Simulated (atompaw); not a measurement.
**A PAW (atompaw) potential for Pa, from input to tests**

Do these settings give a usable potential? It is generated, then checked for scattering, ghosts and hardness.

Method: atompaw 4.2.0.5, PBEsol, scalar-relativistic.

## Step 1: Settings

Typed settings, in words:

```json
{"element": "protactinium (Pa, Z = 91)", "type": "PAW", "frozen core": "[Xe] 4f14 5d10", "valence charge": "13", "reference configuration": "5f2 6s2 6p6 6d1 7s1.5 7p0.5", "partial waves": "6s (bound): rc 1.82 bohr; 7s (bound): rc 2.44 bohr; 6p (bound): rc 2.34 bohr; 7p (bound): rc 3.12 bohr; 6d (bound): rc 3.12 bohr; 6d channel at 1.05 Ry: rc 3.12 bohr; 5f (bound): rc 3.12 bohr; 5f channel at 1.55 Ry: rc 3.12 bohr", "local potential": "troulliermartins scheme with l = 4 at 0 Ry, radius 2.70 bohr", "core correction": "smooth core density matched at 2.40 bohr", "augmentation charge": "sinc compensation charge, radius 2.50 bohr; PAW radius 3.12 bohr; waves and projectors: custom polynom2 7 10 vanderbiltortho"}
```

The nodes and maxima of the atom's own shells, from an earlier all-electron run, set the scale for the radii.

All-electron outer shells of the reference configuration (PBEsol, scalar-relativistic, ld1.x):

| shell | level (eV) | outermost node (bohr) | outermost maximum (bohr) |
| --- | --- | --- | --- |
| 5p | -197.52 | 0.41 | 0.71 |
| 5d | -93.76 | 0.43 | 0.82 |
| 6s | -46.43 | 0.80 | 1.39 |
| 6p | -23.11 | 0.91 | 1.65 |
| 7s | -4.62 | 1.79 | 3.54 |
| 5f | -3.05 | 0.45 | 1.11 |
| 6d | -2.92 | 1.10 | 2.46 |
| 7p | -1.49 | 2.26 | 4.96 |

## Step 2: The generation run

File Pa.input:

```
Pa 91
GGA-PBESOL scalarrelativistic loggrid 2001 logderivrange -5 5 251
7 7 6 5 0 0
7 0 1.5
7 1 0.5
6 2 1
5 3 2
0 0 0
c
c
c
c
c
v
v
c
c
c
c
v
v
c
c
c
v
c
v
3
3.12 2.50 2.70 2.40
n
n
y
1.05
n
y
1.55
n
custom polynom2 7 10 vanderbiltortho sinc
4 0 troulliermartins
1.82
2.44
2.34
3.12
3.12
3.12
3.12
3.12
PWSCFOUT
UPFDX 0.0125d0 UPFXMIN -7.d0 UPFZMESH 91.d0
END
```

Started as:

```bash
$ atompaw < Pa.input > Pa.log
```

Output in the file Pa (summary file):

```text
 Completed calculations for Pa (AE)

 Exchange-correlation type: GGA, Perdew-Burke-Ernzerhof modified (PBEsol)

 Radial integration grid is logarithmic 
 r0 =   7.6178356E-05 h =   6.9322304E-03   n =      2001 rmax =   8.0000000E+01

 Scalar relativistic calculation

 AEatom converged in  34 iterations
   nz     =  91.00
   delta  =       5.816833349425E-14

 All Electron Orbital energies:         
  n  l      occupancy      energy
  1  0      2.0000000E+00 -8.3067282E+03
  2  0      2.0000000E+00 -1.5466898E+03
  3  0      2.0000000E+00 -3.8901247E+02
  4  0      2.0000000E+00 -9.8384675E+01
  5  0      2.0000000E+00 -2.1704524E+01
  6  0      2.0000000E+00 -3.4125923E+00
  7  0      1.5000000E+00 -3.3983970E-01
  2  1      6.0000000E+00 -1.2890731E+03
  3  1      6.0000000E+00 -3.1733860E+02
  4  1      6.0000000E+00 -7.4973217E+01
  5  1      6.0000000E+00 -1.4517693E+01
  6  1      6.0000000E+00 -1.6983959E+00
  7  1      5.0000000E-01 -1.0939595E-01
  3  2      1.0000000E+01 -2.5428927E+02
  4  2      1.0000000E+01 -5.1117641E+01
  5  2      1.0000000E+01 -6.8909482E+00
  6  2      1.0000000E+00 -2.1461777E-01
  4  3      1.4000000E+01 -2.5694248E+01
  5  3      2.0000000E+00 -2.2406267E-01

 Total energy
   Total                    :   -54398.31942376522784

 ---
 Completed calculations for Pa (SC)

 Exchange-correlation type: GGA, Perdew-Burke-Ernzerhof modified (PBEsol)

 Radial integration grid is logarithmic 
 r0 =   7.6178356E-05 h =   6.9322304E-03   n =      2001 rmax =   8.0000000E+01

 Scalar relativistic calculation

 SCatom converged in   8 iterations
   nz     =  91.00
   delta  =       3.014483030789E-16

 Valence Electron Orbital energies:         
  n  l      occupancy      energy
   6  0      2.0000000E+00 -3.4125923E+00
   7  0      1.5000000E+00 -3.3983970E-01
   6  1      6.0000000E+00 -1.6983959E+00
   7  1      5.0000000E-01 -1.0939595E-01
   6  2      1.0000000E+00 -2.1461777E-01
   5  3      2.0000000E+00 -2.2406266E-01

 Total energy
   Total                    :   -54398.31942375841027
   Valence                  :     -982.20584108207902

 PAW parameters: 
       lmax =            3
         rc =    3.1413471859867323     
        irc =         1534
   rc_shape =    2.5163623655900049     
    rc_vloc =    2.7157580154843934     
    rc_core =    2.4138420384480308     
   Vloc: Norm-conserving Troullier-Martins with l= 4;e=   0.0000E+00
   Projector type: improved polynomial pseudization + Vanderbilt ortho.
   Sinc^2 compensation charge shape zeroed at   2.5164E+00

 Number of basis functions     8
 No.   n  nodes  l      Energy         Cp coeff         Occ
  1    6    5    0   -0.3412592E+01  0.2144196E+00  0.2000000E+01
  2    7    6    0   -0.3398397E+00  0.1133585E+02  0.1500000E+01
  3    6    4    1   -0.1698396E+01  0.7364057E+00  0.6000000E+01
  4    7    5    1   -0.1093959E+00  0.2858112E+02  0.5000000E+00
  5    6    3    2   -0.2146178E+00 -0.7710298E+00  0.1000000E+01
  6  999    4    2    0.1050000E+01 -0.9047247E-02  0.0000000E+00
  7    5    1    3   -0.2240627E+00  0.1989208E+02  0.2000000E+01
  8  999    2    3    0.1550000E+01 -0.7137139E+01  0.0000000E+00

 Eigenvalues of overlap operator (in the basis of projectors):
    1        3.19020187E-01
    2        5.21658778E-01
    3        6.53571104E-01
    4        1.72053435E+00
    5        2.96170019E+02
    6        3.18907515E+02
    7        4.23259806E+03
    8        6.72241473E+05

 Orbital leakage outside PAW augmentation regions
   orb  is_core?  %out_of_sphere
   1 0    T           0.00
   2 0    T           0.00
   3 0    T           0.00
   4 0    T          -0.00
   5 0    T           0.00
   6 0    F           0.44
   7 0    F          75.02
   2 1    T           0.00
   3 1    T           0.00
   4 1    T           0.00
   5 1    T           0.00
   6 1    F           3.75
   7 1    F          94.35
   3 2    T           0.00
   4 2    T           0.00
   5 2    T           0.00
   6 2    F          45.42
   4 3    T           0.00
   5 3    F           5.48

 Summary of PAW energies
   Total valence energy     :   -982.20585845784012
   Smooth energy            :      7.68159805394064
   One center               :   -989.88745651178078
   Smooth kinetic           :     15.30144074808382
   Vloc energy              :    -10.63078251538683
   Smooth exch-corr         :     -9.33705084636818
   One-center xc            :   -902.64921500379091
```

It took 25 s on 1 thread of Intel Xeon Platinum 8259CL at 2.50GHz, shared host.

All-electron and pseudo partial waves u(r) = r·R(r), from the program's wave files:

```csv
r (bohr),6d AE,6d PS,7s AE,7s PS
0.120,-0.0859,0.0001,0.0856,-0.0133
0.240,0.1553,0.0008,-0.1221,-0.0264
0.360,0.0991,0.0026,-0.0044,-0.0388
0.480,-0.0929,0.0062,0.1565,-0.0504
0.600,-0.2310,0.0120,0.1655,-0.0605
0.720,-0.2690,0.0207,0.0617,-0.0687
0.840,-0.2258,0.0327,-0.0740,-0.0744
0.960,-0.1343,0.0484,-0.1878,-0.0769
1.080,-0.0216,0.0684,-0.2575,-0.0752
1.200,0.0941,0.0929,-0.2808,-0.0685
1.320,0.2025,0.1221,-0.2645,-0.0558
1.440,0.2980,0.1560,-0.2187,-0.0361
1.560,0.3789,0.1945,-0.1531,-0.0086
1.680,0.4449,0.2373,-0.0761,0.0271
1.800,0.4969,0.2835,0.0056,0.0712
1.920,0.5363,0.3320,0.0871,0.1230
2.040,0.5647,0.3813,0.1651,0.1808
2.160,0.5838,0.4296,0.2373,0.2421
2.280,0.5951,0.4744,0.3024,0.3031
2.400,0.5999,0.5133,0.3598,0.3598
2.520,0.5995,0.5440,0.4094,0.4094
2.640,0.5949,0.5645,0.4513,0.4513
2.760,0.5870,0.5739,0.4859,0.4859
2.880,0.5766,0.5729,0.5138,0.5138
3.000,0.5643,0.5638,0.5356,0.5356
3.120,0.5504,0.5504,0.5518,0.5518
```

## Step 3: Does it scatter like the atom?

Taken from the files of the generation run. The phase is arctan(r·u′/u) with u = r·R, unwrapped, with energies in Ry. A pole is an energy at which the radial function vanishes at the test radius. The pseudo phase is shifted by a multiple of π to meet the all-electron one at the reference energy. Levels narrower than the energy grid can be missing from the poles. The last column is the largest difference on the grid between −1 and +1 Ry.

| channel | radius (bohr) | reference (Ry) | poles AE | poles PS | window around the reference with phases within 0.05 rad (Ry) | largest difference near zero (rad) |
| --- | --- | --- | --- | --- | --- | --- |
| s | 3.14 | -0.34 | -3.36, 2.13 | -3.36, 1.67, 3.40 | below 1.6 | 0.019 |
| p | 3.14 | -0.11 | -1.49, 3.77 | -1.50, 1.37 | below 0.4 | 1.113 |
| d | 3.14 | -0.21 | 0.71 | 0.71, 4.80 | below 2.6 | 0.000 |
| f | 3.14 | -0.22 | -0.10, 3.60 | -0.10, 4.53 | below 3.2 | 0.029 |

Phases (rad) along the scan:

| E (Ry) | p AE | p PS | s AE | s PS |
| --- | --- | --- | --- | --- |
| -5.00 | 1.413 | 1.406 | 1.406 | 1.406 |
| -4.52 | 1.402 | 1.394 | 1.392 | 1.391 |
| -4.04 | 1.388 | 1.380 | 1.367 | 1.366 |
| -3.56 | 1.369 | 1.360 | 1.212 | 1.211 |
| -3.08 | 1.341 | 1.331 | -1.729 | -1.729 |
| -2.60 | 1.288 | 1.276 | -1.780 | -1.780 |
| -2.12 | 1.098 | 1.079 | -1.821 | -1.822 |
| -1.64 | -1.413 | -1.413 | -1.878 | -1.879 |
| -1.16 | -1.702 | -1.706 | -1.974 | -1.975 |
| -0.68 | -1.796 | -1.799 | -2.191 | -2.192 |
| -0.20 | -1.893 | -1.893 | -2.915 | -2.916 |
| 0.28 | -2.062 | -2.076 | -4.073 | -4.082 |
| 0.76 | -2.531 | -3.065 | -4.452 | -4.466 |
| 1.24 | -3.728 | -4.604 | -4.592 | -4.618 |
| 1.72 | -4.320 | -4.900 | -4.668 | -4.725 |
| 2.20 | -4.513 | -5.149 | -4.720 | -5.045 |
| 2.68 | -4.606 | -5.647 | -4.762 | -7.713 |
| 3.16 | -4.662 | -6.654 | -4.802 | -7.827 |
| 3.64 | -4.703 | -7.260 | -4.849 | -7.876 |
| 4.12 | -4.737 | -7.492 | -4.914 | -7.913 |
| 4.60 | -4.769 | -7.605 | -5.028 | -7.949 |

## Step 4: Plane-wave convergence, by spherical Bessel functions

This step uses the generator's waves and projectors in a separate script. Basis: spherical Bessel functions vanishing at 20 bohr, q² up to the cutoff; potential fixed at the reference.

All-electron valence levels (Ry): 6s -3.4126, 7s -0.3398, 6p -1.6984, 7p -0.1094, 6d -0.2146, 5f -0.2241. The lowest levels of each channel (Ry) by cutoff; the last column sums, over occupied levels, occupation times the distance from the level at 400 Ry. A positive value at high cutoff is not a bound level.

```
cutoff (Ry)     s #1     s #2     p #1     p #2     d #1     f #1  Σ f·Δε (mRy)
          8  -3.4069  -0.3339  -1.6897  -0.1085  -0.2056  -0.2042         121.6
         10  -3.4073  -0.3374  -1.6908  -0.1091  -0.2113  -0.2105          90.5
         12  -3.4091  -0.3388  -1.6918  -0.1091  -0.2128  -0.2175          63.0
         18  -3.4123  -0.3392  -1.6975  -0.1093  -0.2138  -0.2223          11.1
         21  -3.4124  -0.3395  -1.6981  -0.1093  -0.2142  -0.2227           5.9
         25  -3.4125  -0.3397  -1.6982  -0.1093  -0.2142  -0.2235           3.5
         30  -3.4125  -0.3397  -1.6983  -0.1093  -0.2144  -0.2236           2.3
         40  -3.4126  -0.3398  -1.6984  -0.1094  -0.2145  -0.2239           0.7
         45  -3.4126  -0.3398  -1.6984  -0.1094  -0.2146  -0.2239           0.6
         50  -3.4126  -0.3398  -1.6984  -0.1094  -0.2146  -0.2240           0.4
        400  -3.4126  -0.3398  -1.6984  -0.1094  -0.2146  -0.2241           0.0
```

The sum stays within 10 mRy from 21 Ry and within 1 mRy from 40 Ry. The sum leaves out empty levels, which can need more. Ghost test: no level below the all-electron spectrum of its channel (s, p, d, f tested).

## Step 5: Results

| quantity | value |
| --- | --- |
| cutoffs for 10 and 1 mRy, occupied levels | 21 Ry and 40 Ry |
| bound ghosts | none found |
| largest phase difference near zero energy, channels read | 1.113 rad |
| lowest eigenvalue of the overlap (Bessel basis) | 0.426 (s) |
| share of valence orbitals outside the PAW sphere | 6s 0 %, 7s 75 %, 6p 4 %, 7p 94 %, 6d 45 %, 5f 5 % |
| UPF file | written |

**Reading.** It counts as soft on the atom at that tolerance, with 21 Ry needed at the looser tolerance. The slowest occupied level is 5f: taken alone it needs 25 Ry to come within 1 mRy, against 18 Ry for 6s. The Bessel-basis test finds no level below the valence levels. Of the channels read, p scatters worst near zero energy, by up to 1.11 rad. In the p channel the atom's pole at 3.77 Ry sits lower, at 1.37 Ry, in the pseudo curve.
